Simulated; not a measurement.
# UPBE0/STO-3G run of BSiH3 (SMILES B[SiH])

What is the electronic atomisation energy of BSiH3 at UPBE0/STO-3G? 

The calculation is run with an electronic-structure code.

43 further runs of the same task are left out: 43 set aside as unsound or not needed.

### 1 The structure to begin with

BSiH3: 5 atoms, total charge 0, spin state triplet. As SMILES, `B[SiH]`. The coordinates come from a GFN2-xTB relaxation.

Bond lengths: B1–Si2 1.878 Å, B1–H3 1.179 Å, B1–H4 1.176 Å, Si2–H5 1.476 Å. Angles: B1–Si2–H5 134.9°, Si2–B1–H3 120.6°, Si2–B1–H4 121.0°, H3–B1–H4 118.4°.

### 2 A single-point energy at UPBE0/STO-3G

File input.yaml:

```yaml
crystal:
  periodic: [false, false, false]
  atoms:
    - {symbol: B, position_ang: [-0.206730, -0.708170, 0.126670]}
    - {symbol: Si, position_ang: [0.760780, 0.829450, -0.350440]}
    - {symbol: H, position_ang: [-1.303690, -0.620750, 0.549520]}
    - {symbol: H, position_ang: [0.263590, -1.779740, 0.010050]}
    - {symbol: H, position_ang: [0.486040, 2.279200, -0.335800]}
basis:
  gaussian: {orbitals: STO-3G}
magnetization: {spin_polarized: true, initial_magnetization: 2}
hamiltonian: {xc: {name: PBE0}}
accuracy: high
```

Command:

```
$ dft run input.yaml --threads 1 --pin off --max-ram 2610MiB --events-out events.jsonl --progress --plain --runs-dir runs
```

Output:

```text
Warning: RAYON_NUM_THREADS=1 ignored (pool sized by the plan → 1); use --threads N
Functional definition: PBE0
  name "PBE0"
  parameter a = 0.25
  parameter kappa = 0.804
  parameter beta = 0.06672455060314922
  exchange = (1 - a)*pbe_x(kappa = kappa, mu = beta*pi^2/3) + a*exact_x
  correlation = pbe_c(beta = beta)
287 factors; integrals over basis functions are off by at most 1.2e-8 eV
mean field evaluation 1: about -8493.6210 eV, gradient 9.2e0 eV
mean field evaluation 2: about -8493.8096 eV, gradient 9.3e0 eV
mean field evaluation 4: about -8494.5676 eV, gradient 4.7e-1 eV
mean field evaluation 8: about -8494.5316 eV, gradient 4.0e-3 eV
mean field evaluation 16: about -8494.5316 eV, gradient 1.8e-7 eV
mean field -8494.53158684 eV, -312.1682780159 hartree, gradient 3.7e-8 eV, S^2 2.001246; 0 other end points of the search recorded, 0 dependent functions left out
reference -8494.53158824 eV, -312.1682780677 hartree; 12, 10 occupied and 5, 7 virtual orbitals, 287 factors
Total energy: -8494.53158824 eV, -312.1682780677 hartree
```

Wall time 1.6 s (1 thread of Arm Neoverse V1, shared host); peak memory 0.12 GiB.

### 3 The B atom, same level

File molecule.yaml:

```yaml
crystal:
  periodic: [false, false, false]
  atoms:
    - {symbol: B, position_ang: [0.000000, 0.000000, 0.000000]}
basis:
  gaussian: {orbitals: STO-3G}
magnetization: {spin_polarized: true, initial_magnetization: 1}
hamiltonian: {xc: pbe0}
accuracy: high
```

Command:

```
$ dft run molecule.yaml --threads 1 --pin off --max-ram 2610MiB --events-out events.jsonl --progress --plain --runs-dir runs
```

Output:

```text
Warning: RAYON_NUM_THREADS=1 ignored (pool sized by the plan → 1); use --threads N
[... 7 set-up lines as earlier in the session ...]
15 factors; integrals over basis functions are off by at most 8.9e-10 eV
mean field evaluation 1: about -659.4962 eV, gradient 2.8e-7 eV
mean field evaluation 2: about -659.4961 eV, gradient 1.8e-6 eV
mean field evaluation 4: about -659.4961 eV, gradient 1.2e-7 eV
mean field evaluation 8: about -659.4961 eV, gradient 0.0e0 eV
mean field -659.49614681 eV, -24.2360363729 hartree, gradient 0.0e0 eV, S^2 0.750000; 0 other end points of the search recorded, 0 dependent functions left out
reference -659.49614775 eV, -24.2360364074 hartree; 3, 2 occupied and 2, 3 virtual orbitals, 15 factors
Total energy: -659.49614775 eV, -24.2360364074 hartree
```

It took 0.2 s on 1 thread of Arm Neoverse V1, shared host.

### 4 The H atom at the same level

File molecule.yaml:

```yaml
crystal:
  periodic: [false, false, false]
  atoms:
    - {symbol: H, position_ang: [0.000000, 0.000000, 0.000000]}
basis:
  gaussian:
    orbitals: STO-3G
magnetization:
  spin_polarized: true
  initial_magnetization: 1
hamiltonian:
  xc: {name: PBE0}
accuracy: high
```

Run the same way, it converges to -0.46651 Eh (log not shown).

### 5 The Si atom

File molecule.yaml:

```yaml
crystal:
  periodic: [false, false, false]
  atoms:
    - symbol: Si
      position_ang: [0.000000, 0.000000, 0.000000]
basis:
  gaussian:
    orbitals: STO-3G
magnetization:
  spin_polarized: true
  initial_magnetization: 2
hamiltonian:
  xc: pbe0
accuracy: high
```

Run the same way, it converges to -285.82313 Eh (log not shown).

### 6 Outcome

At UPBE0/STO-3G:

| quantity | value |
| --- | --- |
| molecule: total energy | -312.16828 Eh |
| molecule: ⟨S²⟩ | 2.001 |
| B atom: total energy | -24.23604 Eh |
| B atom: ⟨S²⟩ | 0.750 |
| H atom: total energy | -0.46651 Eh |
| H atom: ⟨S²⟩ | 0.750 |
| Si atom: total energy | -285.82313 Eh |
| Si atom: ⟨S²⟩ | 2.000 |
| electronic atomisation energy | 19.309 eV |

Taking the molecule apart into free atoms costs 19.31 eV (1863 kJ/mol), before zero-point energy and without spin-orbit coupling. In a minimal basis such a difference can be off by several eV, whatever the method.
